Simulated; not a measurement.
# Sm2MgH: properties of a relaxed candidate

This session takes a relaxed cell of Sm2MgH and sets out to compute bands, density of states and charges.

Program: an electronic-structure code. Level of theory: DFT PBE, scalar-relativistic, plane waves, PAW; 4f electrons in the core of a trivalent norm-conserving potential. These are calculated values, not measurements.

## (1) The structure to begin with

It takes space group P4/mmm (No. 123, tetragonal). Conventional cell: a = 3.735 Å, b = 3.735 Å, c = 8.061 Å, α = 90.00°, β = 90.00°, γ = 90.00°. Sm (site symmetry 4mm) is surrounded by 1 H at 2.11 Å. Mg (site symmetry 4/mmm) is surrounded by 8 Sm at 3.27 Å and 4 Mg at 3.73 Å. H (site symmetry 4/mmm) has 2 Sm at 2.11 Å in its first shell of neighbours.

As a file:

```cif
data_structure
_symmetry_space_group_name_H-M 'P 1'
_symmetry_Int_Tables_number 1
_cell_length_a 3.7346
_cell_length_b 3.7346
_cell_length_c 8.0612
_cell_angle_alpha 90.000
_cell_angle_beta 90.000
_cell_angle_gamma 90.000
_cell_volume 112.43
loop_
_atom_site_label
_atom_site_type_symbol
_atom_site_fract_x
_atom_site_fract_y
_atom_site_fract_z
_atom_site_occupancy
Sm1 Sm 0.00000 0.00000 0.76124 1
Sm2 Sm 0.00000 0.00000 0.23876 1
Mg1 Mg 0.50000 0.50000 0.00000 1
H1 H 0.00000 0.00000 0.50000 1
```

It is the end of an earlier relaxation with the same method, from a generated guess; it is a trial structure. At a tolerance of 0.05 Å it has space group P4/mmm (No. 123); it has 28.11 Å³/atom, an uncorrected energy of +0.09 eV/atom over the elements.

## (2) Electronic structure at the relaxed geometry

input.yaml reads:

```yaml
crystal:
  lattice:
    - [3.7346069142, 0.0, 0.0]
    - [0.0, 3.7346069142, 0.0]
    - [0.0, 0.0, 8.0612015762]
  atoms:
    - { symbol: Sm, position: [0.0, 0.0, 0.7612404203] }
    - { symbol: Sm, position: [0.0, 0.0, 0.2387595797] }
    - { symbol: Mg, position: [0.5, 0.5, 0.0] }
    - { symbol: H, position: [0.0, 0.0, 0.5] }
basis:
  ecutwfc: 690
kpoints:
  mp_grid: { grid: [12, 12, 6] }
  band_path:
    path:
      - [[0.0, 0.0, 0.0], [0.0, 0.5, 0.0], [0.5, 0.5, 0.0], [0.0, 0.0, 0.0], [0.0, 0.0, 0.5], [0.0, 0.5, 0.5], [0.5, 0.5, 0.5], [0.0, 0.0, 0.5]]
      - [[0.0, 0.5, 0.0], [0.0, 0.5, 0.5]]
      - [[0.5, 0.5, 0.0], [0.5, 0.5, 0.5]]
    npoints: 14
hamiltonian:
  xc: pbe
  pseudopotentials:
    kind: paw
    paw: { Sm: "pseudopotentials/pbe/nc/lanthanide_3plus/Sm.nc.paw" }
scf:
  occupations: { method: gaussian, width: 0.1 }
  n_extra_bands: 10
output:
  forces: true
  stress: true
  eigenvalues: true
  populations: true
  dos: { projected: true, de: 0.02, nscf_kmesh: { grid: [15, 15, 8] } }
  bader: true
```

Command:

```console
$ dft run input.yaml --threads 1 --pin off --max-ram 2560MiB --backend cpu --events-out ev --progress --plain --runs-dir out
```

The log of the run:

```text
Error: output.bader: true with hamiltonian.pseudopotentials: <unaugmented record beside PAW files> — this reads the all-electron partial waves of every species, and a norm-conserving record has none; drop the request, or put every species on PAW files
```

Wall time 0.12 s (1 thread of Intel Xeon at 2.50GHz (Skylake/Cascade Lake), shared host); peak memory 0.077 GiB.

The input was turned down before any cycle.

## (3) Electronic structure at the relaxed geometry

input.yaml: that of step 2 with these lines changed.

```diff
@@ -14,8 +14,2 @@
   mp_grid: { grid: [12, 12, 6] }
-  band_path:
-    path:
-      - [[0.0, 0.0, 0.0], [0.0, 0.5, 0.0], [0.5, 0.5, 0.0], [0.0, 0.0, 0.0], [0.0, 0.0, 0.5], [0.0, 0.5, 0.5], [0.5, 0.5, 0.5], [0.0, 0.0, 0.5]]
-      - [[0.0, 0.5, 0.0], [0.0, 0.5, 0.5]]
-      - [[0.5, 0.5, 0.0], [0.5, 0.5, 0.5]]
-    npoints: 14
 hamiltonian:
@@ -34,2 +28,6 @@
   dos: { projected: true, de: 0.02, nscf_kmesh: { grid: [15, 15, 8] } }
-  bader: true
+  bader: false
+  write_density: true
+  write_potential: true
+  elf: true
+  volumetric_format: npy
```

Command:

```console
$ dft run input.yaml --threads 1 --pin off --max-ram 2560MiB --backend cpu --events-out ev --progress --plain --runs-dir out
```

The log of the run, cut to the lines that bear on the results:

```text
Warning: RAYON_NUM_THREADS=1 ignored (pool sized by the plan → 1); use --threads N
Sm: read from a norm-conserving record beside PAW files; such a site has no one-centre terms, and under a hybrid no exact exchange with its core (scaled_semilocal), whatever hamiltonian.pseudopotentials.frozen_core_exchange says
scf.n_extra_bands = 10 over 17 filled bands (N_el = 33.0): the run solves 27 bands
[...]
Pseudopotentials: kind: paw
Pseudopotential: Sm, nc, valence charge 11, recommended cutoff 680.284656 eV (normal), <dir>
Pseudopotential: Mg, paw, valence charge 10, recommended cutoff 420 eV (normal), Mg.paw
Pseudopotential: H, paw, valence charge 1, recommended cutoff 420 eV (normal), H.paw
Functional definition: PBE
[...]
Crystal: 4 atoms, lattice volume = 112.432 Å³
Basis set: ecut = 690 eV, 4603 PW (Γ), exchange–correlation on 64×64×144 points (8 copies of the dense FFT grid, shifted against one another)
[...]
NSCF: frozen V_eff on 180 k-points
SCF converged after 8 iterations
Free energy (F): -4119.787182 eV
[...]
E sigma→0 (E₀):  -4119.777187 eV
Entropy (-TS):   -0.019990 eV (-4.997 meV/atom)
Fermi energy:    6.892583 eV
[...]
--- Forces (eV/Å), atoms counted from 1 ---
  atom   1  Sm     0.00000000     0.00000000     0.00652189
  atom   2  Sm    -0.00000000     0.00000000    -0.00652189
  atom   3  Mg     0.00000000     0.00000000     0.00000000
  atom   4  H     -0.00000000     0.00000000     0.00000000
[...]
--- Stress (GPa, compression-positive) ---
       -0.001576       0.000000       0.000000
        0.000000      -0.001576       0.000000
        0.000000       0.000000       0.012660
  P = ⅓ Tr σ = 0.0032 GPa (0.032 kbar)
--- Band table (eV; the first three rows and the last of 112) ---
[... band rows left out ...]
[...]
--- Löwdin populations: 4 sites ---
  site symbol       q [e]
     0     Sm     11.2171
     1     Sm     11.2171
     2     Mg      8.9462
     3      H      1.2599
  spilling = 0.010900 (of n_electrons = 33.000000)
```

Wall time 2.3 min (1 thread of Intel Xeon at 2.50GHz (Skylake/Cascade Lake), shared host); peak memory 0.98 GiB.

Site by site:

| atom | Löwdin electrons |
| --- | --- |
| Sm1 | 11.22 |
| Sm2 | 11.22 |
| Mg3 | 8.95 |
| H4 | 1.26 |

The Löwdin counts miss 0.36 of the 33 electrons, which the atomic orbitals do not span, so they are no charges.

Counts of states by energy window (eV from the Fermi level), total and by projection:

```
from  to  total  Sm 6s  Sm 5d  Mg 3s  H 1s
  -5  -4   0.71   0.29   0.08   0.12  0.19
  -4  -3   1.95   0.37   0.46   0.22  0.82
  -3  -2   1.36   0.15   0.60   0.47  0.09
  -2  -1   1.09   0.39   0.56   0.02  0.04
  -1   0   3.87   0.46   3.02   0.06  0.04
   0   1   2.83   0.07   2.40   0.03  0.03
   1   2   4.44   0.33   3.66   0.04  0.08
   2   3   5.06   0.26   4.13   0.06  0.07
   3   4   2.45   0.09   1.95   0.04  0.00
   4   5   1.53   0.22   0.69   0.15  0.02
```

The solved bands begin to run out at 5.6 eV, so nothing above is shown.

A further 24 or so states lie below the table's range.

Density in a lattice plane of the grid's cell (edges 3.73 and 8.06 Å, at 0.000 of the third edge), which holds Sm and H.

Values in e/Å³, 12 rows by 6 columns:
```
0.25 0.15 0.11 0.11 0.11 0.15
2.42 1.32 0.17 0.11 0.17 1.32
0.29 2.30 0.26 0.09 0.26 2.30
1.76 0.76 0.10 0.05 0.10 0.76
0.41 0.18 0.04 0.02 0.04 0.18
1.82 0.32 0.05 0.02 0.05 0.32
0.41 0.18 0.04 0.02 0.04 0.18
1.76 0.76 0.10 0.05 0.10 0.76
0.29 2.30 0.26 0.09 0.26 2.30
2.42 1.32 0.17 0.11 0.17 1.32
0.25 0.15 0.11 0.11 0.11 0.15
0.07 0.08 0.10 0.11 0.10 0.08
```
Columns run along the first of these edges and rows up along the second, over one cell in 6 and 12 even steps from the bottom left corner. Atoms in the plane (fractional): Sm at (0.00, 0.76), Sm at (0.00, 0.24), H at (0.00, 0.50).

ELF in the same plane.

Values, 12 rows by 6 columns:
```
0.28 0.13 0.37 0.70 0.37 0.13
0.87 0.79 0.17 0.41 0.17 0.79
0.03 0.86 0.29 0.21 0.29 0.86
0.82 0.64 0.08 0.10 0.08 0.64
0.62 0.40 0.08 0.05 0.08 0.40
1.00 0.99 0.39 0.05 0.39 0.99
0.62 0.40 0.08 0.05 0.08 0.40
0.82 0.64 0.08 0.10 0.08 0.64
0.03 0.86 0.29 0.21 0.29 0.86
0.87 0.79 0.17 0.41 0.17 0.79
0.28 0.13 0.37 0.70 0.37 0.13
0.08 0.24 0.67 0.81 0.67 0.24
```
Columns run along the first of these edges and rows up along the second, over one cell in 6 and 12 even steps from the bottom left corner. Atoms in the plane (fractional): Sm at (0.00, 0.76), Sm at (0.00, 0.24), H at (0.00, 0.50).

Both are smooth fields of the valence electrons: close to the nuclei they are not physical.

Maxima of ELF outside the ion cores: 1.00 at H; 0.81 between the atoms, 1.9 Å from Mg.

## (4) A run with other settings

input.yaml: that of step 3 with these lines changed.

```diff
@@ -14,2 +14,3 @@
   mp_grid: { grid: [12, 12, 6] }
+  KSPACING: 0.3
 hamiltonian:
@@ -21,13 +22,6 @@
   occupations: { method: gaussian, width: 0.1 }
-  n_extra_bands: 10
+  max_iter: 60
 output:
   forces: true
+  eigenvalues: true
   stress: true
-  eigenvalues: true
-  populations: true
-  dos: { projected: true, de: 0.02, nscf_kmesh: { grid: [15, 15, 8] } }
-  bader: false
-  write_density: true
-  write_potential: true
-  elf: true
-  volumetric_format: npy
```

Command:

```console
$ dft run input.yaml --threads 1 --pin off --max-ram 2560MiB --backend cpu --events-out ev --progress --plain --runs-dir out
```

The log of the run:

```text
Error: YAML parse error: error: line 15 column 3: unknown field `KSPACING`, expected one of mp_grid, list, band_path, initial_grid, further_shifts
  --> <input>:15:3
   |
13 | kpoints:
14 |   mp_grid: { grid: [12, 12, 6] }
15 |   KSPACING: 0.3
   |   ^ unknown field `KSPACING`, expected one of mp_grid, list, band_path, initial_grid, further_shifts
16 | hamiltonian:
17 |   xc: pbe
   |
```

It took 0.06 s on 1 thread of Intel Xeon at 2.50GHz (Skylake/Cascade Lake), shared host; peak memory 0.026 GiB.

## (5) Reading the log

Nothing was computed: the input was turned down at the start. The line that matters: «line 15 column 3: unknown field `KSPACING`, expected one of mp_grid, list, band_path, initial_grid, further_shifts»

The suspect setting: kpoints.KSPACING is 0.3. The input holds a keyword that this program doesn't have at that place; such names come from other codes or other sections.

Remedy: delete kpoints.KSPACING.

## (6) Summary of results

| quantity | value |
| --- | --- |
| gap | none (metal) |
| states at the Fermi level | 4.50 per eV per cell |

What this shows: It comes out metallic. Of the projected weight within 0.25 eV of the Fermi level, the largest part is Sm 5d (92 %). These runs have no spin-orbit coupling; with Sm it would split and shift bands. The lanthanide's 4f electrons sit in the core of its potential, so it is trivalent by construction and shows no f bands or moments.

